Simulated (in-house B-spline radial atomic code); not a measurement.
# Db¹⁵⁺: excited configurations in jj coupling

Wanted: excitation energies of Db¹⁵⁺ as differences of total energies (ΔSCF).

Method: Dirac-Hartree-Fock, average of configuration, Fermi nucleus, basis-set limit. Code: in-house B-spline radial atomic code version 1.

## 1. The atom as given

| Quantity | Value |
| --- | --- |
| element | dubnium (Z = 105) |
| charge | +15 |
| electrons | 90 |
| configuration | 1s2 2s2 2p6 3s2 3p6 3d10 4s2 4p6 4d10 4f14 5s2 5p6 5d10 5f-4 6s2 6p6 |
| Hamiltonian | Dirac-Coulomb |
| nucleus | Fermi, rms radius 5.960 fm |

In configurations, a minus sign after the shell means j = l − 1/2 and a plus sign j = l + 1/2; the count of electrons follows.

The configuration is taken from the isoelectronic series, and need not be the lowest at this charge.

The run's settings:

```ini
Z = 105
electrons = 90.0
configuration = 1s2 2s2 2p6 3s2 3p6 3d10 4s2 4p6 4d10 4f14 5s2 5p6 5d10 5f-4 6s2 6p6
hamiltonian = dirac
method = hf
spin_polarised = False
nucleus = fermi
rms_radius = 5.959947587995139
mass_number = 268
atomic_mass = 268.125669
speed_of_light = 137.035999084
```

The reference is known from an earlier run: -39624.748870 hartree in all. Up to eight levels, counted from the top:

| orbital | occupation | energy (eV) | <r> (bohr) |
| --- | --- | --- | --- |
| 5p1/2 | 2 | -820.94 | 0.5244 |
| 5p3/2 | 4 | -674.96 | 0.5964 |
| 5d3/2 | 4 | -531.54 | 0.6339 |
| 5d5/2 | 6 | -501.19 | 0.6551 |
| 6s1/2 | 2 | -371.51 | 0.9840 |
| 5f5/2 | 4 | -337.26 | 0.7368 |
| 6p1/2 | 2 | -330.71 | 1.026 |
| 6p3/2 | 4 | -287.83 | 1.155 |

## 2. Run with 1s2 2s2 2p6 3s2 3p6 3d10 4s2 4p6 4d10 4f14 5s2 5p6 5d10 5f+3 6s2 6p6 9f-1

The settings differ from step 1 so:

```diff
@@ -2,3 +2,3 @@
 electrons = 90.0
-configuration = 1s2 2s2 2p6 3s2 3p6 3d10 4s2 4p6 4d10 4f14 5s2 5p6 5d10 5f-4 6s2 6p6
+configuration = 1s2 2s2 2p6 3s2 3p6 3d10 4s2 4p6 4d10 4f14 5s2 5p6 5d10 5f+3 6s2 6p6 9f-1
 hamiltonian = dirac
```

The program writes no log. Results of the run, from its result record (rounded, main fields):

```text
{
  "status": "converged",
  "scf [iteration, energy, orbital gradient]": [
    [1, -39560.631928, 3.06],
    [2, -39608.7427437, 0.709],
    [3, -39613.5552394, 0.246],
    [4, -39614.0359905, 0.0941],
    [5, -39614.0981893, 0.0231],
    [6, -39614.10374, 0.00666],
    [7, -39614.104048, 0.000322],
    [8, -39614.1040487, 2.2e-05],
    [9, -39614.1040487, 6.12e-07]
  ],
  "energy [hartree]": {"total": -39614.1040487, "kinetic": 52977.6037066, "nuclear": -105261.689662, "coulomb": 13249.7376142, "exact_exchange": -579.755707214},
  "breit [hartree]": {"gaunt": 68.93904, "retardation": -7.115451, "frequency_dependence": -1.905253},
  "qed [hartree]": {"self_energy": 62.13978, "uehling": -19.47985, "wichmann_kroll": 1.179527},
  "recoil [hartree]": 0.04231153,
  "total_with_corrections [hartree]": -39510.3039484,
  "orbitals [hartree, bohr; first row names the columns]": [
    ["name", "occ", "eps", "<r>"],
    ["1s1/2", 2.0, -5967.935, 0.01106],
    ["2s1/2", 2.0, -1194.6263, 0.045463],
    ["2p1/2", 2.0, -1157.5855, 0.035985],
    ["2p3/2", 4.0, -879.18782, 0.048125],
    ["3s1/2", 2.0, -327.60877, 0.11939],
    ["3p1/2", 2.0, -310.44421, 0.1112],
    ["3p3/2", 4.0, -243.60098, 0.13276],
    ["3d3/2", 4.0, -217.31071, 0.11374],
    ["3d5/2", 6.0, -205.13114, 0.11982],
    ["4s1/2", 2.0, -101.39681, 0.25654],
    ["4p1/2", 2.0, -93.260557, 0.25295],
    ["4p3/2", 4.0, -74.463039, 0.29207],
    ["4d3/2", 4.0, -61.793469, 0.2846],
    ["4d5/2", 6.0, -58.555422, 0.29562],
    ["4f5/2", 6.0, -41.878771, 0.27659],
    ["4f7/2", 8.0, -41.011159, 0.28162],
    ["5s1/2", 2.0, -34.638158, 0.51151],
    ["5p1/2", 2.0, -30.97474, 0.52219],
    ["5p3/2", 4.0, -25.757667, 0.59431],
    ["5d3/2", 4.0, -20.107033, 0.6295],
    ["5d5/2", 6.0, -19.439582, 0.65108],
    ["5f7/2", 3.0, -13.008071, 0.73771],
    ["6s1/2", 2.0, -14.335669, 0.97253],
    ["6p1/2", 2.0, -12.759971, 1.0142],
    ["6p3/2", 4.0, -11.186753, 1.1354],
    ["9f5/2", 1.0, -2.2179543, 5.0738]
  ],
  "sum_r [bohr^k]": {"-1": 1002.957, "1": 38.22665, "2": 51.46322},
  "energy_minus_base [hartree]": 10.6448217,
  "energy_minus_base_with_corrections [hartree]": 10.6404596
}
```

Wall time 1.4 s (1 thread, shared host).

energy_minus_base is the energy less that of the reference run.

## 3. Configuration 1s2 2s2 2p6 3s2 3p6 3d10 4s2 4p6 4d10 4f14 5s2 5p6 5d10 5f-1 5f+3 6s2 6p6

The run's settings:

```ini
Z = 105
electrons = 90.0
configuration = 1s2 2s2 2p6 3s2 3p6 3d10 4s2 4p6 4d10 4f14 5s2 5p6 5d10 5f-1 5f+3 6s2 6p6
hamiltonian = dirac
method = hf
spin_polarised = False
nucleus = fermi
rms_radius = 5.959947587995139
mass_number = 268
atomic_mass = 268.125669
speed_of_light = 137.035999084
```

From the record:

```text
{
  "status": "converged",
  "scf [iteration, energy, orbital gradient]": [
    [1, -39570.1937608, 3.06],
    [2, -39617.64454, 0.757],
    [3, -39623.5344292, 0.252],
    [4, -39624.0892482, 0.0946],
    [5, -39624.1548874, 0.0247],
    [6, -39624.1617201, 0.00732],
    [7, -39624.1621428, 0.000388],
    [8, -39624.1621438, 2.62e-05],
    [9, -39624.1621438, 6.26e-07]
  ],
  "energy [hartree]": {"total": -39624.1621438, "kinetic": 52986.0609229, "nuclear": -105362.348541, "coulomb": 13332.7300171, "exact_exchange": -580.60454273},
  "breit [hartree]": {"gaunt": 68.93384, "retardation": -7.114516, "frequency_dependence": -1.904597},
  "qed [hartree]": {"self_energy": 62.13502, "uehling": -19.47883, "wichmann_kroll": 1.179465},
  "recoil [hartree]": 0.04230761,
  "total_with_corrections [hartree]": -39520.3694572,
  "orbitals [hartree, bohr; first row names the columns]": [
    ["name", "occ", "eps", "<r>"],
    ["1s1/2", 2.0, -5966.9628, 0.01106],
    ["2s1/2", 2.0, -1193.6265, 0.045463],
    ["2p1/2", 2.0, -1156.5925, 0.035984],
    ["2p3/2", 4.0, -878.18564, 0.048124],
    ["3s1/2", 2.0, -326.58798, 0.11939],
    ["3p1/2", 2.0, -309.43047, 0.1112],
    ["3p3/2", 4.0, -242.58006, 0.13276],
    ["3d3/2", 4.0, -216.30486, 0.11374],
    ["3d5/2", 6.0, -204.1065, 0.11982],
    ["4s1/2", 2.0, -100.40813, 0.2566],
    ["4p1/2", 2.0, -92.274577, 0.25301],
    ["4p3/2", 4.0, -73.484343, 0.29216],
    ["4d3/2", 4.0, -60.818612, 0.28473],
    ["4d5/2", 6.0, -57.577576, 0.29575],
    ["4f5/2", 6.0, -40.914397, 0.27674],
    ["4f7/2", 8.0, -40.025197, 0.28184],
    ["5s1/2", 2.0, -33.731577, 0.51255],
    ["5p1/2", 2.0, -30.098088, 0.52362],
    ["5p3/2", 4.0, -24.886634, 0.59643],
    ["5d3/2", 4.0, -19.325455, 0.63305],
    ["5d5/2", 6.0, -18.59379, 0.65495],
    ["5f5/2", 1.0, -12.351749, 0.73674],
    ["5f7/2", 3.0, -12.202008, 0.74774],
    ["6s1/2", 2.0, -13.663257, 0.98344],
    ["6p1/2", 2.0, -12.121144, 1.0271],
    ["6p3/2", 4.0, -10.596845, 1.1535]
  ],
  "sum_r [bohr^k]": {"-1": 1003.916, "1": 34.09526, "2": 23.66987},
  "energy_minus_base [hartree]": 0.586726596,
  "energy_minus_base_with_corrections [hartree]": 0.574950791
}
```

Run time: 1.4 s. Hardware: 1 thread, shared host.

## 4. Run with 1s2 2s2 2p6 3s2 3p6 3d10 4s2 4p6 4d10 4f14 5s2 5p6 5d10 5f-2 5f+2 6s2 6p6

The run's settings:

```ini
Z = 105
electrons = 90.0
configuration = 1s2 2s2 2p6 3s2 3p6 3d10 4s2 4p6 4d10 4f14 5s2 5p6 5d10 5f-2 5f+2 6s2 6p6
hamiltonian = dirac
method = hf
spin_polarised = False
nucleus = fermi
rms_radius = 5.959947587995139
mass_number = 268
atomic_mass = 268.125669
speed_of_light = 137.035999084
```

From the record:

```text
{
  "status": "converged",
  "scf [iteration, energy, orbital gradient]": [
    [1, -39570.3234543, 3.06],
    [2, -39617.7649647, 0.757],
    [3, -39623.6924619, 0.252],
    [4, -39624.2502439, 0.0945],
    [5, -39624.3158856, 0.0243],
    [6, -39624.3227961, 0.00733],
    [7, -39624.3232255, 0.00039],
    [8, -39624.3232266, 2.61e-05],
    [9, -39624.3232266, 5.76e-07]
  ],
  "energy [hartree]": {"total": -39624.3232266, "kinetic": 52986.5110659, "nuclear": -105363.975818, "coulomb": 13333.6407675, "exact_exchange": -580.499241617},
  "breit [hartree]": {"gaunt": 68.93791, "retardation": -7.114484, "frequency_dependence": -1.904488},
  "qed [hartree]": {"self_energy": 62.13431, "uehling": -19.47879, "wichmann_kroll": 1.179463},
  "recoil [hartree]": 0.04230704,
  "total_with_corrections [hartree]": -39520.5270019,
  "orbitals [hartree, bohr; first row names the columns]": [
    ["name", "occ", "eps", "<r>"],
    ["1s1/2", 2.0, -5966.9469, 0.01106],
    ["2s1/2", 2.0, -1193.6097, 0.045463],
    ["2p1/2", 2.0, -1156.5761, 0.035984],
    ["2p3/2", 4.0, -878.16844, 0.048124],
    ["3s1/2", 2.0, -326.5726, 0.11939],
    ["3p1/2", 2.0, -309.42426, 0.1112],
    ["3p3/2", 4.0, -242.55935, 0.13276],
    ["3d3/2", 4.0, -216.30771, 0.11375],
    ["3d5/2", 6.0, -204.0781, 0.11982],
    ["4s1/2", 2.0, -100.39554, 0.2566],
    ["4p1/2", 2.0, -92.266319, 0.253],
    ["4p3/2", 4.0, -73.470631, 0.29216],
    ["4d3/2", 4.0, -60.812104, 0.28476],
    ["4d5/2", 6.0, -57.561538, 0.29573],
    ["4f5/2", 6.0, -40.924755, 0.2767],
    ["4f7/2", 8.0, -39.996396, 0.28189],
    ["5s1/2", 2.0, -33.722382, 0.51259],
    ["5p1/2", 2.0, -30.122459, 0.52389],
    ["5p3/2", 4.0, -24.859793, 0.59641],
    ["5d3/2", 4.0, -19.395447, 0.63333],
    ["5d5/2", 6.0, -18.535843, 0.65499],
    ["5f5/2", 2.0, -12.366337, 0.73673],
    ["5f7/2", 2.0, -12.181744, 0.74818],
    ["6s1/2", 2.0, -13.660001, 0.9836],
    ["6p1/2", 2.0, -12.132095, 1.0266],
    ["6p3/2", 4.0, -10.590595, 1.1541]
  ],
  "sum_r [bohr^k]": {"-1": 1003.931, "1": 34.08861, "2": 23.65962},
  "energy_minus_base [hartree]": 0.425643822,
  "energy_minus_base_with_corrections [hartree]": 0.417406177
}
```

Wall time 1.4 s (1 thread, shared host).

Radial density 4πr²n(r) and radial functions P(r) = rR(r):

| r (bohr) | 4πr²n | 5f7/2 | 6p3/2 |
| --- | --- | --- | --- |
| 0.00128 | 63.74 | 0.0000 | 0.0045 |
| 0.00196 | 96.29 | 0.0000 | 0.0096 |
| 0.00300 | 134.4 | 0.0000 | 0.0199 |
| 0.00458 | 167.3 | 0.0000 | 0.0398 |
| 0.00699 | 178.6 | 0.0001 | 0.0759 |
| 0.0107 | 163.1 | 0.0005 | 0.1348 |
| 0.0163 | 153.8 | 0.0021 | 0.2099 |
| 0.0249 | 188.6 | 0.0089 | 0.2612 |
| 0.0381 | 207.4 | 0.0347 | 0.1914 |
| 0.0582 | 172.8 | 0.1163 | -0.0772 |
| 0.0890 | 206.6 | 0.3151 | -0.3472 |
| 0.136 | 163.7 | 0.6205 | -0.1045 |
| 0.208 | 153.5 | 0.7281 | 0.4600 |
| 0.317 | 113.6 | 0.1441 | 0.0641 |
| 0.485 | 58.97 | -0.9271 | -0.7001 |
| 0.741 | 36.04 | -1.2878 | 0.2478 |
| 1.13 | 14.45 | -0.6724 | 1.1699 |
| 1.73 | 1.507 | -0.1221 | 0.5152 |
| 2.64 | 0.008079 | -0.0050 | 0.0421 |
| 4.04 | 4.436e-07 | 0.0000 | 0.0003 |

On the record's full grid the radial density has clear maxima near r = 0.0070, 0.038, 0.089, 0.26 bohr.

X-ray form factor of the spherical density:

| sinθ/λ (1/Å) | f (electrons) |
| --- | --- |
| 0 | 90.000 |
| 0.1 | 88.298 |
| 0.2 | 83.651 |
| 0.3 | 77.195 |
| 0.4 | 70.199 |
| 0.6 | 57.808 |
| 0.8 | 48.677 |
| 1 | 41.787 |
| 1.4 | 31.849 |
| 1.8 | 24.957 |
| 2.5 | 17.172 |
| 4 | 11.061 |
| 6 | 6.491 |

## 5. 1s2 2s2 2p6 3s2 3p6 3d10 4s2 4p6 4d10 4f14 5s2 5p6 5d10 5f-3 5f+1 6s2 6p6

The run's settings:

```ini
Z = 105
electrons = 90.0
configuration = 1s2 2s2 2p6 3s2 3p6 3d10 4s2 4p6 4d10 4f14 5s2 5p6 5d10 5f-3 5f+1 6s2 6p6
hamiltonian = dirac
method = hf
spin_polarised = False
nucleus = fermi
rms_radius = 5.959947587995139
mass_number = 268
atomic_mass = 268.125669
speed_of_light = 137.035999084
```

From the record:

```text
{
  "status": "converged",
  "scf [iteration, energy, orbital gradient]": [
    [1, -39570.476776, 3.06],
    [2, -39618.0376477, 0.755],
    [3, -39623.8933631, 0.252],
    [4, -39624.4459101, 0.095],
    [5, -39624.5116443, 0.0238],
    [6, -39624.5184005, 0.00734],
    [7, -39624.5188105, 0.000369],
    [8, -39624.5188114, 2.58e-05],
    [9, -39624.5188114, 6.33e-07]
  ],
  "energy [hartree]": {"total": -39624.5188114, "kinetic": 52986.9921465, "nuclear": -105365.707589, "coulomb": 13335.042371, "exact_exchange": -580.845739869},
  "breit [hartree]": {"gaunt": 68.94238, "retardation": -7.11445, "frequency_dependence": -1.904378},
  "qed [hartree]": {"self_energy": 62.13359, "uehling": -19.47876, "wichmann_kroll": 1.179461},
  "recoil [hartree]": 0.04230653,
  "total_with_corrections [hartree]": -39520.7186608,
  "orbitals [hartree, bohr; first row names the columns]": [
    ["name", "occ", "eps", "<r>"],
    ["1s1/2", 2.0, -5966.9299, 0.01106],
    ["2s1/2", 2.0, -1193.5918, 0.045463],
    ["2p1/2", 2.0, -1156.5587, 0.035985],
    ["2p3/2", 4.0, -878.15016, 0.048124],
    ["3s1/2", 2.0, -326.55612, 0.11939],
    ["3p1/2", 2.0, -309.41694, 0.11121],
    ["3p3/2", 4.0, -242.53756, 0.13276],
    ["3d3/2", 4.0, -216.30943, 0.11376],
    ["3d5/2", 6.0, -204.04863, 0.11982],
    ["4s1/2", 2.0, -100.38198, 0.2566],
    ["4p1/2", 2.0, -92.25709, 0.253],
    ["4p3/2", 4.0, -73.455996, 0.29216],
    ["4d3/2", 4.0, -60.804662, 0.28478],
    ["4d5/2", 6.0, -57.544587, 0.29572],
    ["4f5/2", 6.0, -40.934174, 0.27666],
    ["4f7/2", 8.0, -39.966696, 0.28193],
    ["5s1/2", 2.0, -33.712489, 0.51263],
    ["5p1/2", 2.0, -30.146144, 0.52416],
    ["5p3/2", 4.0, -24.832367, 0.5964],
    ["5d3/2", 4.0, -19.464863, 0.63361],
    ["5d5/2", 6.0, -18.47739, 0.65505],
    ["5f5/2", 3.0, -12.380431, 0.73673],
    ["5f7/2", 1.0, -12.161013, 0.74864],
    ["6s1/2", 2.0, -13.65645, 0.98378],
    ["6p1/2", 2.0, -12.142777, 1.0261],
    ["6p3/2", 4.0, -10.584136, 1.1546]
  ],
  "sum_r [bohr^k]": {"-1": 1003.948, "1": 34.08137, "2": 23.64827},
  "energy_minus_base [hartree]": 0.230058944,
  "energy_minus_base_with_corrections [hartree]": 0.225747252
}
```

It took 1.4 s on 1 thread, shared host.

## 6. The excitation energies

| net move | configuration | energy above the reference (eV) | with Breit, QED, recoil (eV) | largest <r> (bohr) |
| --- | --- | --- | --- | --- |
| 5f5/2 → 5f7/2 | 1s2 2s2 2p6 3s2 3p6 3d10 4s2 4p6 4d10 4f14 5s2 5p6 5d10 5f-3 5f+1 6s2 6p6 | 6.260 | 6.143 | 1.15 |
| 2×5f5/2 → 2×5f7/2 | 1s2 2s2 2p6 3s2 3p6 3d10 4s2 4p6 4d10 4f14 5s2 5p6 5d10 5f-2 5f+2 6s2 6p6 | 11.582 | 11.358 | 1.15 |
| 3×5f5/2 → 3×5f7/2 | 1s2 2s2 2p6 3s2 3p6 3d10 4s2 4p6 4d10 4f14 5s2 5p6 5d10 5f-1 5f+3 6s2 6p6 | 15.966 | 15.645 | 1.15 |
| 4×5f5/2 → 3×5f7/2, 9f5/2 | 1s2 2s2 2p6 3s2 3p6 3d10 4s2 4p6 4d10 4f14 5s2 5p6 5d10 5f+3 6s2 6p6 9f-1 | 289.66 | 289.54 | 5.07 |

**Reading.** The lowest of them is 5f5/2 → 5f7/2 at 6.260 eV and the highest 4×5f5/2 → 3×5f7/2, 9f5/2 at 289.66 eV. These are averages over configurations, without correlation, not spectroscopic levels.
